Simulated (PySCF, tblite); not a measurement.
**C₅H₈GeOS: geometry, infrared bands and NMR shifts**

What infrared bands and NMR shifts should C₅H₈GeOS (`[GeH3][S]Cc1ccco1`) show?

Programs: tblite 0.8.0 and PySCF 2.14.0, with density-fitted response routines of our own. Each step states its level of theory. These are calculated values for one molecule in the gas phase, unless marked as measured. Atoms count from 0, in the outputs and in this text.

**1. Starting geometry**

16 atoms, charge 0, multiplicity 1; geometry from: force field or distance geometry start.

Bonds of the start (Å): Ge0–S1 2.21, S1–C2 1.79, C2–C3 1.51, C3–C4 1.39, C4–C5 1.39, C5–C6 1.40, C6–O7 1.31, O7–C3 1.32, Ge0–H8 1.56, Ge0–H9 1.55, Ge0–H10 1.55, C2–H11 1.13, C2–H12 1.09, C4–H13 1.09, C5–H14 1.10, C6–H15 1.09.

**2. Geometry optimisation with GFN2-xTB**

What the job is given:

```
{"job": {"kind": "relax", "xc": "GFN2-xTB", "basis": "xTB"}, "charge": 0, "multiplicity": 1}
Ge     2.901200     0.417400     0.551200
S      1.778500    -1.050600    -0.654800
C      0.277400    -1.651300     0.102500
C     -0.727100    -0.520800     0.184800
C     -1.660300    -0.207600    -0.790600
C     -2.371400     0.879600    -0.303100
C     -1.837900     1.174100     0.958700
O     -0.873000     0.314700     1.200700
H      2.209300     1.809400     0.402700
H      2.937100     0.101100     2.069400
H      4.355400     0.602200     0.052100
H     -0.198200    -2.390000    -0.615900
H      0.383900    -2.156300     1.062400
H     -1.786700    -0.708900    -1.753300
H     -3.185400     1.414800    -0.803600
H     -2.210400     1.981200     1.592900
```

Launch:

```bash
$ OMP_NUM_THREADS=1 python probes_run.py task.json out
```

One launch serves the whole session: the jobs run in the order shown.

What it wrote:

```text
step      E/eV     max force
  0    -653.30846    2.905
  1    -653.57776    0.871
  2    -653.64336    0.570
  3    -653.69332    0.595
  4    -653.71448    0.556
  5    -653.74410    0.436
  6    -653.77237    0.500
  7    -653.78551    0.374
  8    -653.79544    0.258
  9    -653.80533    0.304
 10    -653.81586    0.283
 11    -653.82621    0.253
 12    -653.83624    0.213
 13    -653.84583    0.243
 14    -653.85437    0.222
 15    -653.86136    0.185
 16    -653.86672    0.164
 17    -653.87142    0.201
 18    -653.87668    0.197
 19    -653.88248    0.183
 20    -653.88791    0.165
 21    -653.89239    0.144
 22    -653.89626    0.146
 23    -653.90024    0.160
 24    -653.90457    0.162
 25    -653.90915    0.172
 26    -653.91421    0.182
 27    -653.91959    0.168
 28    -653.92474    0.138
 29    -653.92903    0.157
 30    -653.93238    0.164
 31    -653.93544    0.150
 32    -653.93886    0.174
 33    -653.94274    0.169
 34    -653.94664    0.168
 35    -653.94997    0.161
 36    -653.95268    0.130
 37    -653.95514    0.102
 38    -653.95733    0.094
 39    -653.95919    0.101
 40    -653.96106    0.115
 41    -653.96325    0.159
 42    -653.96576    0.148
 43    -653.96825    0.130
 44    -653.97055    0.155
 45    -653.97312    0.165
 46    -653.97653    0.162
 47    -653.98066    0.157
 48    -653.98445    0.165
 49    -653.98729    0.097
 50    -653.98955    0.119
 51    -653.99210    0.138
 52    -653.99504    0.154
 53    -653.99829    0.145
 54    -654.00153    0.122
 55    -654.00457    0.117
 56    -654.00685    0.108
 57    -654.00834    0.096
 58    -654.00921    0.062
 59    -654.00984    0.066
 60    -654.01050    0.071
 61    -654.01146    0.097
 62    -654.01270    0.103
 63    -654.01408    0.095
 64    -654.01522    0.072
 65    -654.01599    0.068
 66    -654.01663    0.064
 67    -654.01731    0.079
 68    -654.01797    0.069
 69    -654.01854    0.072
 70    -654.01910    0.082
 71    -654.01981    0.071
 72    -654.02070    0.090
 73    -654.02160    0.068
 74    -654.02238    0.063
 75    -654.02313    0.060
 76    -654.02396    0.077
 77    -654.02479    0.071
 78    -654.02538    0.047
 79    -654.02572    0.041
 80    -654.02598    0.044
 81    -654.02628    0.058
 82    -654.02654    0.038
 83    -654.02668    0.029
 84    -654.02676    0.020
 85    -654.02681    0.021
 86    -654.02688    0.023
 87    -654.02697    0.021
 88    -654.02708    0.022
 89    -654.02718    0.028
 90    -654.02726    0.023
 91    -654.02731    0.024
 92    -654.02738    0.024
 93    -654.02749    0.036
 94    -654.02763    0.039
 95    -654.02775    0.025
 96    -654.02784    0.018
 97    -654.02790    0.019
 98    -654.02798    0.035
 99    -654.02809    0.045
100    -654.02823    0.043
101    -654.02836    0.025
102    -654.02846    0.024
103    -654.02854    0.022
104    -654.02860    0.019
105    -654.02865    0.016
106    -654.02868    0.014
107    -654.02872    0.016
108    -654.02877    0.024
109    -654.02887    0.029
110    -654.02900    0.040
111    -654.02916    0.052
112    -654.02933    0.054
113    -654.02958    0.047
114    -654.02994    0.061
115    -654.03044    0.066
116    -654.03097    0.062
117    -654.03138    0.055
118    -654.03162    0.035
119    -654.03170    0.046
120    -654.03183    0.029
121    -654.03191    0.021
122    -654.03201    0.023
123    -654.03206    0.024
124    -654.03213    0.016
125    -654.03215    0.007
```

Step by step: (not every step is listed)

```tsv
step	energy from step 0 (eV)	largest force (eV/Å)
0	0.0000	2.9050
1	-0.2693	0.8715
2	-0.3349	0.5698
3	-0.3849	0.5949
4	-0.4060	0.5560
5	-0.4356	0.4355
6	-0.4639	0.4998
7	-0.4771	0.3737
8	-0.4870	0.2577
19	-0.5740	0.1833
30	-0.6239	0.1640
41	-0.6548	0.1594
52	-0.6866	0.1537
63	-0.7056	0.0954
74	-0.7139	0.0628
85	-0.7183	0.0211
96	-0.7194	0.0184
107	-0.7203	0.0159
118	-0.7232	0.0349
120	-0.7234	0.0290
121	-0.7235	0.0211
122	-0.7236	0.0225
123	-0.7236	0.0241
124	-0.7237	0.0156
125	-0.7237	0.0070
```

Distances of close pairs at the start and the end, largest changes first:

```tsv
bond	before (Å)	after (Å)	change (Å)
S1–C2	1.785	1.847	+0.061
Ge0–H8	1.562	1.501	-0.061
Ge0–H9	1.551	1.499	-0.052
C2–H11	1.135	1.087	-0.048
Ge0–H10	1.549	1.502	-0.046
C5–C6	1.401	1.358	-0.043
C2–C3	1.515	1.475	-0.040
C6–O7	1.315	1.346	+0.031
```

The end geometry stands in the next job.

**3. Infrared spectrum with GFN2-xTB**

What the job is given:

```
{"job": {"kind": "ir", "xc": "GFN2-xTB", "basis": "xTB"}, "charge": 0, "multiplicity": 1}
Ge     2.475832     0.493295     0.699923
S      1.964975    -1.052361    -0.793752
C      0.367881    -1.659676    -0.093331
C     -0.631531    -0.577686    -0.014804
C     -1.813493    -0.364489    -0.658594
C     -2.311480     0.870149    -0.170084
C     -1.392893     1.319504     0.723192
O     -0.371769     0.448702     0.825301
H      1.878984     1.838904     0.408679
H      2.084269     0.033324     2.072335
H      3.970243     0.631794     0.635572
H      0.033419    -2.447498    -0.763733
H      0.582009    -2.073021     0.893237
H     -2.272632    -1.003119    -1.384658
H     -3.224593     1.350447    -0.454890
H     -1.346819     2.200674     1.331680
```

What it wrote:

```text
mode    cm-1     km/mol
  1      39.4      0.27
  2      84.6      5.63
  3     107.3      0.73
  4     159.7      2.16
  5     263.6      0.62
  6     294.9      2.28
  7     339.1      2.14
  8     390.3     27.27
  9     492.1     71.14
 10     533.4     51.73
 11     584.5      0.78
 12     607.1      4.27
 13     692.6      6.20
 14     707.9      3.98
 15     752.6    498.65
 16     763.8     11.52
 17     822.6     10.07
 18     829.0    138.35
 19     846.9      0.93
 20     858.1      6.13
 21     860.6     43.55
 22     871.4     90.90
 23     950.9     16.87
 24    1042.3     22.52
 25    1078.9      9.21
 26    1119.6      2.99
 27    1139.7     11.02
 28    1196.7      7.39
 29    1212.2     23.44
 30    1254.5     19.96
 31    1367.8     12.59
 32    1419.0      3.26
 33    1491.5     27.00
 34    1597.5      3.87
 35    1926.2     81.91
 36    2009.8    445.62
 37    2025.4    445.19
 38    2957.7      8.76
 39    3030.9      2.78
 40    3170.2      1.93
 41    3185.9     12.07
 42    3195.2     12.96
```

The strongest bands and the atoms that carry them (share of the mass-weighted mode):

```tsv
cm⁻¹	km/mol	atoms
492	71.1	H8 43 %, H9 37 %, H10 13 %
533	51.7	H10 50 %, H8 22 %, H9 17 %
753	498.6	H9 37 %, H8 29 %, H10 29 %
829	138.3	H9 58 %, H8 20 %, H10 18 %
871	90.9	H8 31 %, H10 27 %, C2 12 %, H11 10 %
1926	81.9	H8 36 %, H9 34 %, H10 29 %
2010	445.6	H8 61 %, H10 26 %, H9 11 %
2025	445.2	H9 53 %, H10 44 %
```

**4. NMR shieldings: PBE0/pcSseg-1**

The job, as its differences from that of step 3:

```diff
@@ -1,2 +1,2 @@
-{"job": {"kind": "ir", "xc": "GFN2-xTB", "basis": "xTB"}, "charge": 0, "multiplicity": 1}
+{"job": {"kind": "nmr", "xc": "PBE0", "basis": "pcSseg-1"}, "charge": 0, "multiplicity": 1}
 Ge     2.475832     0.493295     0.699923
```

Level: GIAO PBE0/pcSseg-1 NMR shielding, non-relativistic, gas phase.

What it wrote:

```text
coarse grid: 64592 points
cycle   1  E = -2744.6832836571  dE =  7.137e-01  |g| = 9.458e-01  |ddm| = 3.917e+00
cycle   2  E = -2744.6503231181  dE =  3.296e-02  |g| = 9.977e-01  |ddm| = 1.140e+00
cycle   3  E = -2744.7635645654  dE = -1.132e-01  |g| = 1.199e-01  |ddm| = 6.831e-01
cycle   4  E = -2744.7658787903  dE = -2.314e-03  |g| = 5.150e-02  |ddm| = 1.194e-01
cycle   5  E = -2744.7663756758  dE = -4.969e-04  |g| = 9.951e-03  |ddm| = 4.600e-02
cycle   6  E = -2744.7663962614  dE = -2.059e-05  |g| = 4.527e-03  |ddm| = 1.348e-02
cycle   7  E = -2744.7664008692  dE = -4.608e-06  |g| = 1.019e-03  |ddm| = 4.120e-03
final grid: 135008 points
cycle   8  E = -2744.7664134213  dE =  2.884e-07  |g| = 1.669e-03  |ddm| = 2.984e-03
cycle   9  E = -2744.7664121438  dE =  1.278e-06  |g| = 3.046e-03  |ddm| = 3.704e-03
cycle  10  E = -2744.7664139688  dE = -1.825e-06  |g| = 2.311e-04  |ddm| = 2.341e-03
cycle  11  E = -2744.7664139822  dE = -1.340e-08  |g| = 3.403e-05  |ddm| = 2.381e-04
cycle  12  E = -2744.7664139824  dE = -2.419e-10  |g| = 6.428e-06  |ddm| = 3.861e-05
converged SCF energy = -2744.7664139824

GIAO shielding tensors (ppm)
atom      isotropic    diamagn.    paramagn.     s11        s22        s33       span
  0 Ge    1481.365    2755.740   -1274.375   1353.980   1452.734   1637.381    283.401
  1 S      621.010    1056.178    -435.169    430.982    538.663    893.384    462.402
  2 C      154.779     245.869     -91.090    141.626    156.364    166.347     24.721
  3 C       26.175     258.064    -231.889    -52.199     33.662     97.061    149.260
  4 C       73.855     253.977    -180.122     -4.612     70.443    155.734    160.346
  5 C       68.888     258.123    -189.235    -18.483     65.039    160.107    178.590
  6 C       41.208     249.789    -208.581    -38.990     53.877    108.738    147.727
  7 O       33.388     400.539    -367.151   -104.575    -37.515    242.254    346.828
  8 H       27.045      29.635      -2.590     19.333     23.771     38.030     18.697
  9 H       26.813      29.278      -2.465     21.182     22.513     36.745     15.563
 10 H       27.352      28.228      -0.875     19.864     22.118     40.075     20.211
 11 H       28.202      29.592      -1.390     22.135     26.717     35.754     13.619
 12 H       27.667      29.137      -1.470     22.876     26.347     33.778     10.902
 13 H       25.380      33.058      -7.678     22.629     25.282     28.228      5.599
 14 H       25.173      31.154      -5.981     23.113     25.420     26.987      3.873
 15 H       24.300      30.500      -6.199     20.946     24.998     26.958      6.012
```

Run time: 72 s. Hardware: 1 thread of Arm Neoverse V1, shared host; peak memory 0.94 GiB.

The references, computed at this level on geometries of the same kind, shield at (ppm): 1H TMS 31.72, 13C TMS 186.9, 17O H2O 336.1, 33S CS2 504, 73Ge GeMe4 1331. Their shielding less the atom's gives the shift. The references are single molecules in the gas phase, so shifts against H2O, NH3, PH3, H3PO4 or CFCl3 are not on the usual liquid scales and can be off by tens of ppm. Atoms listed in one row are averaged.

```tsv
atoms	environment	σ (ppm)	δ (ppm)
C3	substituted aromatic carbon next to the ring oxygen	26.2	160.8
C6	aromatic CH next to the ring oxygen	41.2	145.7
C5	aromatic CH	68.9	118.0
C4	aromatic CH	73.9	113.1
C2	sp3 CH2 bonded to S, on an aromatic ring	154.8	32.1
H15	hydrogen on an aromatic CH next to the ring oxygen	24.30	7.42
H14	hydrogen on an aromatic CH	25.17	6.54
H13	hydrogen on an aromatic CH	25.38	6.34
H8, H9, H10	hydrogen on a germanium bonded to S	27.07	4.65
H11, H12	hydrogen on an sp3 CH2 bonded to S, on an aromatic ring	27.93	3.78
Ge0	germanium bonded to S, 3 H	1481	-150
S1	sulfur bonded to C, Ge	621	-117
O7	aromatic ring oxygen	33.4	302.7
```

The run also stored atomic charges by several schemes (e):

```tsv
atoms	Mulliken	IAO	Hirshfeld	ESP fit
Ge0	0.19	0.44	0.26	0.24
S1	-0.20	-0.17	-0.11	-0.21
C2	-0.23	-0.34	-0.07	-0.48
C3	0.16	0.16	0.05	0.27
C4	-0.15	-0.22	-0.09	-0.34
C5	-0.15	-0.22	-0.09	-0.15
C6	0.18	0.00	0.01	-0.25
O7	-0.41	-0.23	-0.04	-0.01
```

Mayer bond orders: Ge0–S1 0.99, S1–C2 0.99, C2–C3 1.01, C3–C4 1.57, C4–C5 1.27, C5–C6 1.62, C6–O7 1.06, O7–C3 1.03.

Ring of atoms C3, C4, C5, C6, O7: NICS(0) -11.7, NICS(1) -9.9, NICS(1)zz -24.3 ppm (means of both faces).

**5. Summary of results**

| quantity | value |
| --- | --- |
| strongest single infrared mode (GFN2-xTB) | 753 cm⁻¹, 499 km/mol |
| zero-point energy (GFN2-xTB) | 69.0 kcal/mol |
| 13C shifts against TMS (PBE0/pcSseg-1) | 160.8, 145.7, 118.0, 113.1, 32.1 ppm |
| 1H shifts against TMS (PBE0/pcSseg-1, means over atoms taken as alike) | 7.42, 6.54, 6.34, 4.65, 3.78 ppm |
| 73Ge shifts against GeMe4 (PBE0/pcSseg-1) | -150 ppm |
| 33S shifts against CS2 (PBE0/pcSseg-1) | -117 ppm |
| 17O shifts against H2O (PBE0/pcSseg-1) | 302.7 ppm |

In words: Over 125 steps the energy fell by 0.724 eV; of the close pairs, S1–C2 changed most, 1.785 to 1.847 Å. All 42 modes are real, so the xTB geometry is a minimum. The strongest single mode, at 753 cm⁻¹, has its largest shares on H9, H8 and H10 (the list is cut at 3 atoms). GFN2-xTB is a fitted tight-binding method: band positions and strengths are rough. Its intensities can rank the bands wrongly. At PBE0/pcSseg-1: The widest tensor belongs to S1: span 462 ppm, with a paramagnetic part of -435 ppm. NICS(1)zz of -24 ppm above the planar ring from C3 marks a diatropic (aromatic) ring current. Spin-orbit coupling is left out, which matters for shieldings and couplings at and beside the heavy atoms.
